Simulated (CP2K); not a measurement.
# AM1 run of C2H8SSn (SMILES SC[CH2][SnH3])

What is the vertical ionisation energy of C2H8SSn at AM1? 

Program for the calculation: CP2K 2026.2.

1 further run of the same task is left out (it didn't finish).

## 1. Starting point

C2H8SSn: 12 atoms, total charge 0, spin state singlet. SMILES: `SC[CH2][SnH3]`. Geometry: a rough force-field guess. This is one conformer, not always the lowest.

Bond lengths: S1–C2 1.778 Å, C2–C3 1.504 Å, C3–Sn4 2.245 Å, S1–H5 1.459 Å, C2–H6 1.125 Å, C2–H7 1.107 Å, C3–H8 1.117 Å, C3–H9 1.052 Å, Sn4–H10 1.726 Å, Sn4–H11 1.725 Å, Sn4–H12 1.732 Å. Some angles: S1–C2–C3 107.8°, C2–C3–Sn4 109.6°, S1–C2–H6 109.4°, S1–C2–H7 112.0°, C3–C2–H6 111.3°, C3–C2–H7 109.0°, C2–S1–H5 92.0°, C2–C3–H8 110.6°, C2–C3–H9 112.6°, Sn4–C3–H8 103.9°.

## 2. The energy at AM1

File job.inp:

```
&GLOBAL
   PROJECT_NAME job
   RUN_TYPE ENERGY
   PRINT_LEVEL MEDIUM
&END GLOBAL

&FORCE_EVAL
   METHOD QUICKSTEP
   &DFT
      ! Quickstep
      &QS
         METHOD AM1
         EPS_DEFAULT 1.0E-10
         &SE
            &COULOMB
               CUTOFF [angstrom] 50
               RC_RANGE [angstrom] 0
            &END COULOMB
            &EXCHANGE
               CUTOFF [angstrom] 50
               RC_RANGE [angstrom] 0
            &END EXCHANGE
         &END SE
      &END QS
      &POISSON
         PERIODIC NONE
         POISSON_SOLVER ANALYTIC
      &END POISSON
      ! SCF settings
      &SCF
         SCF_GUESS ATOMIC
         EPS_SCF 1.0E-07
         MAX_SCF 100
         ADDED_MOS 8
         &DIAGONALIZATION
            ALGORITHM STANDARD
         &END DIAGONALIZATION
         &MIXING
            METHOD DIRECT_P_MIXING
            ALPHA 0.4
         &END MIXING
      &END SCF
      &PRINT
         &MOMENTS
            PERIODIC F
            REFERENCE COM
            MAX_MOMENT 1
         &END MOMENTS
         &MO ON
            ENERGIES T
            OCCUPATION_NUMBERS T
            NDIGITS 6
            &EACH
               QS_SCF 0
            &END EACH
            ADD_LAST NUMERIC
         &END MO
         &HIRSHFELD OFF
         &END HIRSHFELD
      &END PRINT
   &END DFT
   ! structure
   &SUBSYS
      &CELL
         ABC 21.6 19.9 19.4
         PERIODIC NONE
      &END CELL
      &COORD
         SCALED T
         S    0.38619907   0.52776382   0.56342010
         C    0.46259259   0.53789447   0.53088918
         C    0.49402315   0.47048744   0.53356443
         Sn   0.59203241   0.48050754   0.49642526
         H    0.37133333   0.59818593   0.55070876
         H    0.48794907   0.57607035   0.56298711
         H    0.46270370   0.55619598   0.47698196
         H    0.49896759   0.45308040   0.58802835
         H    0.47085185   0.43387940   0.50420361
         H    0.62866667   0.53835678   0.54864175
         H    0.62510185   0.40181407   0.50191495
         H    0.58758796   0.50838191   0.41197165
      &END COORD
   &END SUBSYS
&END FORCE_EVAL
```

Started as:

```sh
$ OMP_NUM_THREADS=1 cp2k.psmp job.inp > job.out
```

Log:

```text
CP2K| version string:                                       CP2K version 2026.2
[...]
 GLOBAL| Method name                                                        CP2K
[...]
 GLOBAL| Run type                                                         ENERGY
[...]
                             - Atoms:                                         12
[...]
                             - Spherical basis functions:                     24
[...]
 Number of electrons:                                                         26
[...]
     1 P_Mix/Diag. 0.40E+00    0.0     0.85695883       -17.8390012522 -1.78E+01
[...]
    17 DIIS/Diag.  0.53E-07    0.0     0.00000004       -23.6012082515 -1.07E-13
  *** SCF run converged in    17 steps ***
  Core-core repulsion energy [eV]:                           1521.97940440031880
  Core Hamiltonian energy [eV]:                              -970.76317485102481
  Two-electron integral energy [eV]:                        -2386.87553351625820
  Electronic energy [eV]:                                   -2164.20094160915369
  Total energy [eV]:                                         -642.22153720883500
  Atomic reference energy [eV]:                               644.13004878464415
  Heat of formation [kcal/mol]:                                44.01132596868814
[...]
 SE_DIPOLE| Moment [Debye]         -1.58072539      -1.17098794       0.74802140
 SE_DIPOLE| Derivative [a.u.]       0.00000000       0.00000000       0.00000000
 ENERGY| Total FORCE_EVAL ( QS ) energy [hartree]            -23.601208251453869
[...]
```

Run time: 1.3 s. Hardware: 1 thread of Intel Xeon Platinum 8259CL at 2.50GHz (Skylake/Cascade Lake), shared host; peak memory 0.19 GiB.

## 3. The doublet cation, same level

File mol.inp:

```
&GLOBAL
  PROJECT mol
  RUN_TYPE ENERGY
  PRINT_LEVEL MEDIUM
&END

&FORCE_EVAL
  METHOD Quickstep
  &DFT
    CHARGE 1
    MULTIPLICITY 2
    SPIN_POLARIZED T
    ! Quickstep
    &QS
      METHOD AM1
      EPS_DEFAULT 1.0E-10
      &SE
        &COULOMB
          CUTOFF [angstrom] 50
          RC_RANGE [angstrom] 0
        &END
        &EXCHANGE
          CUTOFF [angstrom] 50
          RC_RANGE [angstrom] 0
        &END
      &END
    &END
    ! isolated system
    &POISSON
      PERIODIC NONE
      POISSON_SOLVER ANALYTIC
    &END
    &SCF
      SCF_GUESS ATOMIC
      EPS_SCF 1.0E-07
      MAX_SCF 50
      &OT
        MINIMIZER DIIS
        PRECONDITIONER FULL_ALL
      &END
      &OUTER_SCF
        EPS_SCF 1.0E-07
        MAX_SCF 5
      &END
    &END
    &PRINT
      &MOMENTS
        PERIODIC F
        REFERENCE COM
        MAX_MOMENT 1
      &END
      &MO_CUBES
        NLUMO 1
        NHOMO -1
        WRITE_CUBE F
      &END
      &HIRSHFELD OFF
      &END
    &END
  &END
  &SUBSYS
    &CELL
      ABC 21.6 19.9 19.4
      PERIODIC NONE
    &END
    &COORD
      SCALED T
      S    0.38619907   0.52776382   0.56342010
      C    0.46259259   0.53789447   0.53088918
      C    0.49402315   0.47048744   0.53356443
      Sn   0.59203241   0.48050754   0.49642526
      H    0.37133333   0.59818593   0.55070876
      H    0.48794907   0.57607035   0.56298711
      H    0.46270370   0.55619598   0.47698196
      H    0.49896759   0.45308040   0.58802835
      H    0.47085185   0.43387940   0.50420361
      H    0.62866667   0.53835678   0.54864175
      H    0.62510185   0.40181407   0.50191495
      H    0.58758796   0.50838191   0.41197165
    &END
  &END
&END
```

Started as:

```sh
$ OMP_NUM_THREADS=1 cp2k.psmp -i mol.inp -o mol.out
```

Log:

```text
CP2K| version string:                                       CP2K version 2026.2
[...]
 GLOBAL| Method name                                                        CP2K
[...]
 GLOBAL| Run type                                                         ENERGY
[...]
                             - Atoms:                                         12
[...]
                             - Spherical basis functions:                     24
[...]
 Number of electrons:                                                         13
[...]
     1 OT DIIS     0.15E+00    0.0     0.13658053       -19.2473256336 -1.92E+01
[...]
    23 OT DIIS     0.15E+00    0.0     0.00000004       -23.2906728768 -6.35E-12
  *** SCF run converged in    23 steps ***
  Core-core repulsion energy [eV]:                           1521.97940440031880
  Core Hamiltonian energy [eV]:                              -933.46895412597348
  Two-electron integral energy [eV]:                        -2444.56378040401569
  Electronic energy [eV]:                                   -2155.75084432798121
  Total energy [eV]:                                         -633.77143992766264
  Atomic reference energy [eV]:                               644.13004878464415
  Heat of formation [kcal/mol]:                               238.87521394439395
[...]
 SE_DIPOLE| Moment [Debye]         10.70248659      -4.19379599      -2.79075215
 SE_DIPOLE| Derivative [a.u.]       0.00000000       0.00000000       0.00000000
 *** WARNING in qs_scf_post_se.F:140 :: Printing of MO cube files not ***
 *** implemented for Semi-Empirical method.                           ***
 ENERGY| Total FORCE_EVAL ( QS ) energy [hartree]            -23.290672876784328
[...]
```

It took 3.6 s on 1 thread of Intel Xeon Platinum 8259CL at 2.50GHz (Skylake/Cascade Lake), shared host; peak memory 0.18 GiB.

## 4. Results

At AM1:

| quantity | value |
| --- | --- |
| singlet C2H8SSn: total energy | -23.60121 Eh |
| singlet C2H8SSn: dipole moment | 2.10 D |
| singlet C2H8SSn: HOMO energy | -8.84 eV |
| singlet C2H8SSn: LUMO energy | -0.37 eV |
| singlet C2H8SSn: HOMO–LUMO gap | 8.47 eV |
| singlet C2H8SSn: heat of formation | 44.0 kcal/mol |
| doublet cation: total energy | -23.29067 Eh |
| doublet cation: heat of formation | 238.9 kcal/mol |
| vertical ionisation energy (to the doublet cation) | 8.450 eV |

**Reading.** Removing an electron at fixed nuclei costs 8.45 eV (195 kcal/mol).
